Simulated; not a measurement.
# NaZr2: which structure is lowest, part 2 of 3

2 trial structures of NaZr2 are relaxed, then compared.

DFT PBE, scalar-relativistic, plane waves, PAW. Earlier steps stand in the parts before.

## 6. Quick check of gap, pressure and forces (candidate B)


Input file input.yaml:

```yaml
crystal:
  lattice:
    - [1.7391874092, 1.0041203189, 5.2527908824]
    - [-1.7391874092, 1.0041203189, 5.2527908824]
    - [0.0, -2.0082406378, 5.2527908824]
  atoms:
    - { symbol: Na, position: [0.0, 0.0, 0.0] }
    - { symbol: Zr, position: [0.75, 0.75, 0.75] }
    - { symbol: Zr, position: [0.25, 0.25, 0.25] }
basis:
  ecutwfc: 420
kpoints:
  mp_grid: { grid: [6, 6, 6] }
hamiltonian:
  xc: pbe
scf:
  occupations: { method: gaussian, width: 0.1 }
  lower_state_search: "off"
output:
  forces: true
  stress: true
  eigenvalues: true
```

Run with:

```bash
$ dft run input.yaml --threads 1 --pin off --max-ram 2560MiB --backend cpu --events-out ev --progress --plain --runs-dir out
```

Standard output (excerpt; [...] marks lines left out):

```text
Warning: RAYON_NUM_THREADS=1 ignored (pool sized by the plan → 1); use --threads N
[...]
Pseudopotentials: kind: paw
Pseudopotential: Na, paw, valence charge 9, recommended cutoff 420 eV (normal), Na.paw
Pseudopotential: Zr, paw, valence charge 12, recommended cutoff 420 eV (normal), Zr.paw
Functional definition: PBE
[...]
Crystal: 3 atoms, lattice volume = 55.039 Å³
[...]
Fermi energy:    13.901332 eV
[...]
--- Forces (eV/Å), atoms counted from 1 ---
  atom   1  Na     0.00000000    -0.00000000     0.00000000
  atom   2  Zr    -0.00000000     0.00000000     5.74814656
  atom   3  Zr     0.00000000    -0.00000000    -5.74814656
[...]
--- Stress (GPa, compression-positive) ---
       33.611819       0.000000       0.000000
        0.000000      33.611819      -0.000000
        0.000000      -0.000000      31.867703
  P = ⅓ Tr σ = 33.0304 GPa (330.304 kbar)
--- Band table (eV; the first three rows and the last of 32) ---
[... band rows left out ...]
[...]
```

It took 1.1 s on 1 thread of Intel Xeon 6975P-C (Granite Rapids), shared host; peak memory 0.36 GiB.

From the probe: pressure 33.0 GPa, largest force 5.75 eV/Å, gap on this mesh none (metal). Stress or forces are large, so a loose relaxation on a coarse mesh comes first.

## 7. Rough relaxation on the coarse mesh (candidate B)

input.yaml, as its differences from that of step 6:

```diff
@@ -22 +22,6 @@
   eigenvalues: true
+relax:
+  adjacent_minimum: "off"
+  f_tol: 0.04
+  max_steps: 70
+  cell: { stress_tol: 0.4 }
```

Run with:

```bash
$ dft run input.yaml --threads 1 --pin off --max-ram 2560MiB --backend cpu --events-out ev --progress --plain --runs-dir out
```

Standard output:

```text
Warning: RAYON_NUM_THREADS=1 ignored (pool sized by the plan → 1); use --threads N
basis.fft_grid_basis auto: the FFT boxes are laid along the combinations [[1, 0, -1], [0, 1, -1], [0, 0, 1]] of the cell's own vectors, 3.478, 3.478 and 5.624 Å long. The dense box has 24×24×40 points. Along the cell's own vectors, as sized, it would have 40×40×40, 2.78 times as many. Of the 12 symmetry operations that the crystal satisfies within crystal.symmetry.tolerance (time reversal apart; of a slab, those that keep its plane) the dense box along the cell's own vectors carries 12, and the one as laid loses 8 of those. basis.fft_grid_basis: typed keeps the cell's own vectors: state it where this run's energies or levels are differenced outside the engine with another run's, or held beside a run that keeps those vectors.
[... 9 set-up lines as earlier in the session ...]
Crystal: 3 atoms, lattice volume = 55.039 Å³
Basis set: ecut = 420 eV, 1073 PW (Γ), FFT grids on a1−a3, a2−a3, a3, exchange–correlation on 48×48×80 points (8 copies of the dense FFT grid, shifted against one another)
Bands: 21, of which v1, the nominal top of the filled ones, is band 17 counted from 1 (16 counted from 0)
Symmetry: 12 space group operations
Space group: R-3m (ITA 166), of the structure as read, at distance tolerance 3.8e-5 Å
k-points: 32 of 216
[... 8 set-up lines as earlier in the session ...]
SCF iter   1: F=—  HF=-9847.327272 eV  |F-HF|=—  |Δ(HF+E_count)|=         —  Δρ=7.29e-3  dr2=2.95e-2  ethr=1.77e-3  ⟨swp⟩=5.0  Hψ=2755  notcnv=0
preconditioner: auto → Kerker (q_TF=auto, 2.505 Å⁻¹)  [metal: Δε(μ)=0.033 eV  Ē_g=3.029 eV  σ=0.100 eV  W_gap=0.19  n_scr=16 (ndim 8)  ℏωp=15.0 eV  f_vac=0.000  D(μ)=5.13/eV (n_scr^D=60)]
SCF iter   2: F=—  HF=-9847.322595 eV  |F-HF|=—  |Δ(HF+E_count)|=   4.68e-3  Δρ=4.38e-3  dr2=1.30e-2  ethr=8.94e-5  ⟨swp⟩=1.2  Hψ=1046  notcnv=0
SCF iter   3: F=—  HF=-9847.320759 eV  |F-HF|=—  |Δ(HF+E_count)|=   1.84e-3  Δρ=1.10e-3  dr2=1.12e-3  ethr=3.95e-5  ⟨swp⟩=2.0  Hψ=810  notcnv=0
SCF iter   4: F=—  HF=-9847.320452 eV  |F-HF|=—  |Δ(HF+E_count)|=   3.07e-4  Δρ=3.31e-4  dr2=1.10e-4  ethr=3.41e-6  ⟨swp⟩=2.2  Hψ=899  notcnv=0
SCF iter   5: F=—  HF=-9847.320417 eV  |F-HF|=—  |Δ(HF+E_count)|=   3.54e-5  Δρ=9.34e-5  dr2=5.01e-6  ethr=3.34e-7  ⟨swp⟩=2.0  Hψ=820  notcnv=0
SCF iter   6: F=—  HF=-9847.320407 eV  |F-HF|=—  |Δ(HF+E_count)|=   1.05e-5  Δρ=1.93e-5  dr2=1.77e-7  ethr=1.52e-8  ⟨swp⟩=2.3  Hψ=934  notcnv=0
SCF iter   7: F=-9847.320407 eV  HF=-9847.320407 eV  |F-HF|=2.22e-9  |Δ(HF+E_count)|=   2.38e-8  Δρ=4.76e-6  dr2=8.65e-9  ethr=3.03e-10  ⟨swp⟩=5.2  Hψ=2681  notcnv=0
SCF 1 converged in 7 iterations: F = -9847.320407 eV  dr2 = 8.65e-9
relax step   1: F+E_penalty+E_count = -9847.32040657 eV  Δ(F+E_penalty+E_count) = +0.000e0 eV  max|allowed force component| = 5.748e0 eV/Å  Δτ_max = 0.0000 Å  P = +33.030 GPa  Ω = 55.039 Å³  (7 SCF iters, dr2 threshold 1.00e-7 eV, accepted)
Crystal: 3 atoms, lattice volume = 58.257 Å³
Basis set: ecut = 420 eV, 1145 PW (Γ), FFT grids on a1−a3, a2−a3, a3, exchange–correlation on 48×48×80 points (8 copies of the dense FFT grid, shifted against one another)
[... 2 set-up lines as earlier in the session ...]
SCF iter   1: F=—  HF=-9849.789156 eV  |F-HF|=—  |Δ(HF+E_count)|=         —  Δρ=2.09e-2  dr2=1.04e0  ethr=3.10e-3  ⟨swp⟩=6.1  Hψ=3195  notcnv=0
preconditioner: auto → Kerker (q_TF=auto, 2.482 Å⁻¹)  [metal: Δε(μ)=0.033 eV  Ē_g=3.025 eV  σ=0.100 eV  W_gap=0.18  n_scr=16 (ndim 8)  ℏωp=14.6 eV  f_vac=0.000  D(μ)=3.14/eV (n_scr^D=28)]
SCF iter   2: F=—  HF=-9849.653750 eV  |F-HF|=—  |Δ(HF+E_count)|=   1.35e-1  Δρ=1.30e-2  dr2=4.32e-1  ethr=3.10e-3  ⟨swp⟩=1.0  Hψ=928  notcnv=0
SCF iter   3: F=—  HF=-9849.558439 eV  |F-HF|=—  |Δ(HF+E_count)|=   9.53e-2  Δρ=1.68e-3  dr2=1.90e-3  ethr=1.31e-3  ⟨swp⟩=2.0  Hψ=957  notcnv=0  defer=1
SCF iter   4: F=—  HF=-9849.557732 eV  |F-HF|=—  |Δ(HF+E_count)|=   7.07e-4  Δρ=5.21e-4  dr2=2.25e-4  ethr=5.74e-6  ⟨swp⟩=2.3  Hψ=1037  notcnv=0  defer=1
SCF iter   5: F=—  HF=-9849.557659 eV  |F-HF|=—  |Δ(HF+E_count)|=   7.25e-5  Δρ=1.96e-4  dr2=2.02e-5  ethr=6.83e-7  ⟨swp⟩=2.0  Hψ=1183  notcnv=0  defer=1
SCF iter   6: F=—  HF=-9849.557652 eV  |F-HF|=—  |Δ(HF+E_count)|=   6.79e-6  Δρ=4.59e-5  dr2=1.44e-6  ethr=6.11e-8  ⟨swp⟩=2.0  Hψ=1130  notcnv=0  defer=1
SCF iter   7: F=-9849.557652 eV  HF=-9849.557652 eV  |F-HF|=2.59e-8  |Δ(HF+E_count)|=   4.08e-7  Δρ=8.19e-6  dr2=5.96e-8  ethr=9.09e-10  ⟨swp⟩=5.2  Hψ=3019  notcnv=0
SCF 2 converged in 7 iterations: F = -9849.557652 eV  dr2 = 5.96e-8
relax step   2: F+E_penalty+E_count = -9849.55765202 eV  Δ(F+E_penalty+E_count) = -2.237e0 eV  max|allowed force component| = 3.193e0 eV/Å  Δτ_max = 0.1914 Å  P = +19.202 GPa  Ω = 58.257 Å³  energy of the carried Pulay correction = -4.656e-4 eV  (7 SCF iters, dr2 threshold 3.00e-7 eV, accepted)
Crystal: 3 atoms, lattice volume = 61.916 Å³
Basis set: ecut = 420 eV, 1189 PW (Γ), FFT grids on a1−a3, a2−a3, a3, exchange–correlation on 48×48×80 points (8 copies of the dense FFT grid, shifted against one another)
iter 1 solved again at ethr=1.64e-3 eV; its pass at ethr=3.10e-3 eV (dr2=5.43e-1 eV) is discarded
SCF iter   1: F=—  HF=-9850.807901 eV  |F-HF|=—  |Δ(HF+E_count)|=         —  Δρ=1.56e-2  dr2=5.40e-1  ethr=1.64e-3  ⟨swp⟩=1.0  Hψ=3709  notcnv=0
preconditioner: auto → Kerker (q_TF=auto, 2.457 Å⁻¹)  [metal: Δε(μ)=0.015 eV  Ē_g=2.971 eV  σ=0.100 eV  W_gap=0.09  n_scr=16 (ndim 8)  ℏωp=14.2 eV  f_vac=0.000  D(μ)=3.45/eV (n_scr^D=28)]
SCF iter   2: F=—  HF=-9850.740651 eV  |F-HF|=—  |Δ(HF+E_count)|=   6.73e-2  Δρ=9.09e-3  dr2=2.11e-1  ethr=1.64e-3  ⟨swp⟩=1.0  Hψ=673  notcnv=0
SCF iter   3: F=—  HF=-9850.698570 eV  |F-HF|=—  |Δ(HF+E_count)|=   4.21e-2  Δρ=1.42e-3  dr2=2.16e-3  ethr=6.40e-4  ⟨swp⟩=2.0  Hψ=959  notcnv=0
SCF iter   4: F=—  HF=-9850.698046 eV  |F-HF|=—  |Δ(HF+E_count)|=   5.24e-4  Δρ=3.75e-4  dr2=1.08e-4  ethr=6.54e-6  ⟨swp⟩=2.0  Hψ=831  notcnv=0
SCF iter   5: F=—  HF=-9850.698029 eV  |F-HF|=—  |Δ(HF+E_count)|=   1.70e-5  Δρ=1.40e-4  dr2=8.04e-6  ethr=3.28e-7  ⟨swp⟩=2.1  Hψ=1157  notcnv=0
SCF iter   6: F=—  HF=-9850.698026 eV  |F-HF|=—  |Δ(HF+E_count)|=   3.58e-6  Δρ=3.35e-5  dr2=7.97e-7  ethr=2.44e-8  ⟨swp⟩=2.0  Hψ=1083  notcnv=0
SCF iter   7: F=-9850.698025 eV  HF=-9850.698025 eV  |F-HF|=1.79e-8  |Δ(HF+E_count)|=   1.89e-7  Δρ=7.68e-6  dr2=4.89e-8  ethr=9.09e-10  ⟨swp⟩=5.1  Hψ=2789  notcnv=0
SCF 3 converged in 7 iterations: F = -9850.698025 eV  dr2 = 4.89e-8
relax step   3: F+E_penalty+E_count = -9850.69802545 eV  Δ(F+E_penalty+E_count) = -1.140e0 eV  max|allowed force component| = 9.136e-1 eV/Å  Δτ_max = 0.1538 Å  P = +12.650 GPa  Ω = 61.916 Å³  energy of the carried Pulay correction = -9.640e-4 eV  (7 SCF iters, dr2 threshold 3.00e-7 eV, accepted)
[... from here on, the SCF cycles and remarks between the steps are left out ...]
relax step   4: F+E_penalty+E_count = -9851.17864247 eV  Δ(F+E_penalty+E_count) = -4.806e-1 eV  max|allowed force component| = 5.134e-1 eV/Å  Δτ_max = 0.0472 Å  P = +8.104 GPa  Ω = 65.583 Å³  energy of the carried Pulay correction = -1.433e-3 eV  (6 SCF iters, dr2 threshold 3.00e-7 eV, accepted)
relax step   5: F+E_penalty+E_count = -9851.54129231 eV  Δ(F+E_penalty+E_count) = -3.626e-1 eV  max|allowed force component| = 2.206e-1 eV/Å  Δτ_max = 0.0411 Å  P = +5.474 GPa  Ω = 68.379 Å³  energy of the carried Pulay correction = -1.773e-3 eV  (6 SCF iters, dr2 threshold 3.00e-7 eV, accepted)
relax step   6: F+E_penalty+E_count = -9851.85655028 eV  Δ(F+E_penalty+E_count) = -3.153e-1 eV  max|allowed force component| = 1.872e-1 eV/Å  Δτ_max = 0.0212 Å  P = +5.027 GPa  Ω = 68.813 Å³  energy of the carried Pulay correction = -1.824e-3 eV  (6 SCF iters, dr2 threshold 3.00e-7 eV, accepted)
relax step   7: F+E_penalty+E_count = -9852.13633547 eV  Δ(F+E_penalty+E_count) = -2.798e-1 eV  max|allowed force component| = 1.234e-1 eV/Å  Δτ_max = 0.0191 Å  P = +4.971 GPa  Ω = 68.744 Å³  energy of the carried Pulay correction = -1.816e-3 eV  (6 SCF iters, dr2 threshold 3.00e-7 eV, accepted)
relax step   8: F+E_penalty+E_count = -9852.35830902 eV  Δ(F+E_penalty+E_count) = -2.220e-1 eV  max|allowed force component| = 1.022e-1 eV/Å  Δτ_max = 0.0160 Å  P = +3.381 GPa  Ω = 69.748 Å³  energy of the carried Pulay correction = -1.933e-3 eV  (6 SCF iters, dr2 threshold 3.00e-7 eV, accepted)
relax step   9: F+E_penalty+E_count = -9852.49954557 eV  Δ(F+E_penalty+E_count) = -1.412e-1 eV  max|allowed force component| = 7.485e-2 eV/Å  Δτ_max = 0.0200 Å  P = +1.548 GPa  Ω = 70.830 Å³  energy of the carried Pulay correction = -2.058e-3 eV  (6 SCF iters, dr2 threshold 3.00e-7 eV, accepted)
relax step  10: F+E_penalty+E_count = -9852.55174213 eV  Δ(F+E_penalty+E_count) = -5.220e-2 eV  max|allowed force component| = 8.009e-2 eV/Å  Δτ_max = 0.0031 Å  P = +0.356 GPa  Ω = 69.882 Å³  energy of the carried Pulay correction = -1.949e-3 eV  (6 SCF iters, dr2 threshold 3.00e-7 eV, accepted)
relax step  11: F+E_penalty+E_count = -9852.55307790 eV  Δ(F+E_penalty+E_count) = -1.336e-3 eV  max|allowed force component| = 1.275e-2 eV/Å  Δτ_max = 0.0054 Å  P = -0.182 GPa  Ω = 70.653 Å³  energy of the carried Pulay correction = -2.038e-3 eV  (6 SCF iters, dr2 threshold 3.00e-7 eV, accepted)
relax step  12: F+E_penalty+E_count = -9852.86877582 eV  Δ(F+E_penalty+E_count) = -3.157e-1 eV  max|allowed force component| = 3.406e-2 eV/Å  Δτ_max = 0.0000 Å  P = +4.216 GPa  Ω = 70.653 Å³  stress off target by 1.17e1 GPa  SCF on the basis re-selected at this cell (its energy is not comparable with the rows above)  (7 SCF iters)
relax step  13: F+E_penalty+E_count = -9853.02842506 eV  Δ(F+E_penalty+E_count) = -1.596e-1 eV  max|allowed force component| = 9.199e-2 eV/Å  Δτ_max = 0.0067 Å  P = +3.367 GPa  Ω = 71.486 Å³  energy of the carried Pulay correction = -9.282e-5 eV  (6 SCF iters, dr2 threshold 3.00e-7 eV, accepted)
relax step  14: F+E_penalty+E_count = -9853.15166582 eV  Δ(F+E_penalty+E_count) = -1.232e-1 eV  max|allowed force component| = 1.415e-2 eV/Å  Δτ_max = 0.0169 Å  P = +2.281 GPa  Ω = 73.158 Å³  energy of the carried Pulay correction = -2.767e-4 eV  (6 SCF iters, dr2 threshold 3.00e-7 eV, accepted)
relax step  15: F+E_penalty+E_count = -9853.23010032 eV  Δ(F+E_penalty+E_count) = -7.843e-2 eV  max|allowed force component| = 6.989e-2 eV/Å  Δτ_max = 0.0066 Å  P = +1.076 GPa  Ω = 74.661 Å³  energy of the carried Pulay correction = -4.693e-4 eV  (6 SCF iters, dr2 threshold 3.00e-7 eV, accepted)
relax step  16: F+E_penalty+E_count = -9853.27051446 eV  Δ(F+E_penalty+E_count) = -4.041e-2 eV  max|allowed force component| = 9.451e-2 eV/Å  Δτ_max = 0.0166 Å  P = +0.834 GPa  Ω = 75.587 Å³  energy of the carried Pulay correction = -6.098e-4 eV  (6 SCF iters, dr2 threshold 3.00e-7 eV, accepted)
relax step  17: F+E_penalty+E_count = -9853.27805298 eV  Δ(F+E_penalty+E_count) = -7.539e-3 eV  max|allowed force component| = 1.941e-2 eV/Å  Δτ_max = 0.0040 Å  P = -0.168 GPa  Ω = 76.997 Å³  energy of the carried Pulay correction = -8.262e-4 eV  (6 SCF iters, dr2 threshold 3.00e-7 eV, accepted)
Basis set: ecut = 420 eV, 1535 PW (Γ), FFT grids on a1−a3, a2−a3, a3, exchange–correlation on 48×48×120 points (8 copies of the dense FFT grid, shifted against one another)
iter 1 solved again at ethr=4.74e-8 eV; its pass at ethr=3.10e-3 eV (dr2=1.56e-5 eV) is discarded
SCF iter   1: F=—  HF=-9853.281305 eV  |F-HF|=—  |Δ(HF+E_count)|=         —  Δρ=5.57e-4  dr2=1.64e-5  ethr=4.74e-8  ⟨swp⟩=3.0  Hψ=4654  notcnv=0
preconditioner: auto → Kerker (q_TF=auto, 2.369 Å⁻¹)  [metal: Δε(μ)=0.090 eV  Ē_g=2.823 eV  σ=0.100 eV  W_gap=0.44  n_scr=18 (ndim 8)  ℏωp=12.7 eV  f_vac=0.000  D(μ)=4.76/eV (n_scr^D=50)]
SCF iter   2: F=—  HF=-9853.282123 eV  |F-HF|=—  |Δ(HF+E_count)|=   8.18e-4  Δρ=2.81e-4  dr2=3.64e-6  ethr=4.74e-8  ⟨swp⟩=2.0  Hψ=1195  notcnv=0
SCF iter   3: F=—  HF=-9853.282408 eV  |F-HF|=—  |Δ(HF+E_count)|=   2.84e-4  Δρ=5.02e-5  dr2=2.48e-7  ethr=1.10e-8  ⟨swp⟩=2.0  Hψ=1201  notcnv=0
SCF iter   4: F=—  HF=-9853.282416 eV  |F-HF|=—  |Δ(HF+E_count)|=   8.48e-6  Δρ=5.00e-6  dr2=2.22e-8  ethr=7.53e-10  ⟨swp⟩=2.0  Hψ=1202  notcnv=0
iter 5 did not close the SCF: its close was put off for the readings that it lacked (scf_convergence_deferred on its scf_iter line)
SCF iter   5: F=-9853.282416 eV  HF=-9853.282416 eV  |F-HF|=2.06e-10  |Δ(HF+E_count)|=   4.87e-8  Δρ=7.15e-7  dr2=5.39e-10  ethr=6.73e-11  ⟨swp⟩=1.9  Hψ=747  notcnv=0
SCF iter   6: F=-9853.282416 eV  HF=-9853.282416 eV  |F-HF|=5.46e-12  |Δ(HF+E_count)|=  2.91e-10  Δρ=2.14e-7  dr2=6.83e-11  ethr=1.63e-12  ⟨swp⟩=2.2  Hψ=2035  notcnv=0
SCF 18 converged in 6 iterations: F = -9853.282416 eV  dr2 = 6.83e-11
relax step  18: F+E_penalty+E_count = -9853.28241627 eV  Δ(F+E_penalty+E_count) = -4.363e-3 eV  max|allowed force component| = 1.733e-2 eV/Å  Δτ_max = 0.0000 Å  P = -0.087 GPa  Ω = 76.997 Å³  stress off target by 1.69e-1 GPa  SCF on the basis re-selected at this cell (its energy is not comparable with the rows above)  (6 SCF iters)
basis re-selected at this cell: Δ(F+E_penalty+E_count) = -4.363e-3 eV, ΔP = +0.081 GPa vs the last step (what re-selecting the basis moved, of the pressure what is left beyond the Pulay correction that the steps carried, after the strain that the cell walked since its last selection, with what the two solves' SCF thresholds leave and, on support functions, any second-order correction that the steps lacked; it is no measure of the basis error at this ecutwfc). The dense FFT grid was sized anew with the basis: this SCF ran on 24×24×60 points, the steps before it on 24×24×54, so part of this shift can come from that change (see relax.cell in the input reference). This SCF's stress stands 1.69e-1 GPa from its target on what of the cell is left free (relax.cell.stress_tol is 4.00e-1 GPa) and its largest allowed force component is 1.73e-2 eV/Å (relax.f_tol is 4.00e-2 eV/Å): within both
SCF converged after 6 iterations
Free energy (F): -9853.282416 eV
Harris-Foulkes:  -9853.282416 eV  (|F-HF|=5.46e-12)
Internal energy: -9853.258633 eV  (E = F + TS)
E sigma→0 (E₀):  -9853.270524 eV
Entropy (-TS):   -0.023784 eV (-7.928 meV/atom)
Fermi energy:    9.438910 eV
--- Per-component energies (eV) ---
  E_band       = -473.153526
  E_kinetic    = 783.984445
  E_local      = -2927.242650  (includes V_loc(G=0)·N_el)
  E_nonlocal   = 277.087762
  E_hartree    = 1011.805625
  E_xc         = -360.567656
  E_vxc        = -429.645368  (∫ρ·V_xc dr)
  E_paw        = -6171.435716  (= ΣΔE_a)
  E_vpaw       = -200.948981  (= ΣTr[D̂ρ^β])
  E_aug_tail   = 0.000021  (compensation charges beyond the density's cutoff)
  E_ewald      = -2466.890464
  E_smearing   = -0.023784  (= −TS)
  E_closure    = 0.000000  (closes the sum)
  Σ components = -9853.282416   (vs F -9853.282416, Δ=0.00e0)
--- Forces (eV/Å), atoms counted from 1 ---
  atom   1  Na     0.00000000     0.00000000    -0.00000000
  atom   2  Zr     0.00000000     0.00000000    -0.01733442
  atom   3  Zr    -0.00000000    -0.00000000     0.01733442
  max |Σ_I F_I| component: 1.28e-30 eV/Å
--- Stress (GPa, compression-positive) ---
       -0.168993       0.000000       0.000000
        0.000000      -0.168993       0.000000
        0.000000       0.000000       0.075984
  P = ⅓ Tr σ = -0.0873 GPa (-0.873 kbar)
--- Band table (eV; the first three rows and the last of 32) ---
  k-point 0: bands = ["-42.9482", "-39.5839", "-39.4756", "-17.9436", "-17.3142", "-17.2096", "-17.2096", "-17.1116", "-17.1116", "-14.8451", "-14.8451", "-14.8223", "4.3424", "5.9876", "7.1571", "8.6557", "10.2000", "10.2000", "10.2397", "10.4434", "10.4434"]
  k-point 1: bands = ["-42.9457", "-39.5550", "-39.4593", "-17.8968", "-17.4598", "-17.2882", "-17.2626", "-17.2517", "-17.1434", "-14.8762", "-14.8521", "-14.8175", "5.0699", "6.6913", "7.5217", "8.5420", "9.5130", "9.9001", "10.2017", "10.7584", "10.9889"]
  k-point 2: bands = ["-42.9406", "-39.4929", "-39.4303", "-17.8712", "-17.7983", "-17.5256", "-17.3625", "-17.3067", "-17.2105", "-14.9375", "-14.8661", "-14.8080", "6.5071", "7.2630", "7.9461", "8.0843", "9.5012", "9.9053", "10.8171", "10.8235", "11.9513"]
  k-point 31: bands = ["-42.9482", "-39.5839", "-39.4756", "-17.9441", "-17.3134", "-17.2096", "-17.2096", "-17.1116", "-17.1116", "-14.8451", "-14.8451", "-14.8226", "4.5431", "5.5696", "7.0486", "9.2907", "10.1997", "10.1997", "10.3399", "10.4445", "10.4445"]
--- Relaxed structure (16 steps of the walk, 16 accepted, 2 SCFs on fresh bases) ---
  F+E_penalty+E_count = -9853.28241627 eV   max|allowed force component| = 1.733e-2 eV/Å   (the final SCF, on the basis selected at the relaxed cell)
  cell:  # Å, volume = 76.9967 Å³
    - [1.60452840342958, 0.9263749056424682, 8.633500086103227]
    - [-1.60452840342958, 0.9263749056424682, 8.633500086103227]
    - [-2.0997039488942422e-33, -1.8527498112849365, 8.633500086103227]
  atoms:
    - { symbol: Na, position: [-1.4127273866901894e-18, -1.4127273866901892e-18, -1.4127273866901886e-18] }
    - { symbol: Zr, position: [0.7857352206441199, 0.7857352206441199, 0.7857352206441199] }
    - { symbol: Zr, position: [0.21426477935588017, 0.21426477935588017, 0.21426477935588017] }
```

Run time: 22 s. Hardware: 1 thread of Intel Xeon 6975P-C (Granite Rapids), shared host; peak memory 0.41 GiB.

Step by step:

| step | E - E(step 1) (eV/cell) | largest force component (eV/Å) | pressure (GPa) | volume (Å³) |
| --- | --- | --- | --- | --- |
| 1 | 0.0000 | 5.7481 | 33.03 | 55.04 |
| 2 | -2.2372 | 3.1934 | 19.20 | 58.26 |
| 3 | -3.3776 | 0.9136 | 12.65 | 61.92 |
| 4 | -3.8582 | 0.5134 | 8.10 | 65.58 |
| 5 | -4.2209 | 0.2206 | 5.47 | 68.38 |
| 6 | -4.5361 | 0.1872 | 5.03 | 68.81 |
| 7 | -4.8159 | 0.1234 | 4.97 | 68.74 |
| 8 | -5.0379 | 0.1022 | 3.38 | 69.75 |
| 9 | -5.1791 | 0.0748 | 1.55 | 70.83 |
| 10 | -5.2313 | 0.0801 | 0.36 | 69.88 |
| 11 | -5.2327 | 0.0127 | -0.18 | 70.65 |
| 12 | -5.5484 | 0.0341 | 4.22 | 70.65 |
| 13 | -5.7080 | 0.0920 | 3.37 | 71.49 |
| 14 | -5.8313 | 0.0141 | 2.28 | 73.16 |
| 15 | -5.9097 | 0.0699 | 1.08 | 74.66 |
| 16 | -5.9501 | 0.0945 | 0.83 | 75.59 |
| 17 | -5.9576 | 0.0194 | -0.17 | 77.00 |
| 18 | -5.9620 | 0.0173 | -0.09 | 77.00 |

Step 1 is the start. Steps 12, 18 each repeat the geometry before them on a plane-wave basis chosen anew, so the energy can jump there without any move.

Lengths and angles in the start's conventional setting:

|  | before | after | change |
| --- | --- | --- | --- |
| a (Å) | 3.478 | 3.209 | -7.7 % |
| b (Å) | 3.478 | 3.209 | -7.7 % |
| c (Å) | 15.758 | 25.901 | +64.4 % |
| volume (Å³/atom) | 18.35 | 25.67 | +39.9 % |
| shortest distance (Å) | 2.399 | 3.084 | +28.5 % |
| space group (0.01 Å) | R-3m | R-3m | same |

The run keeps the 12 symmetry operations of the start, so it could not have lowered the symmetry.

[end of part 2 of 3]
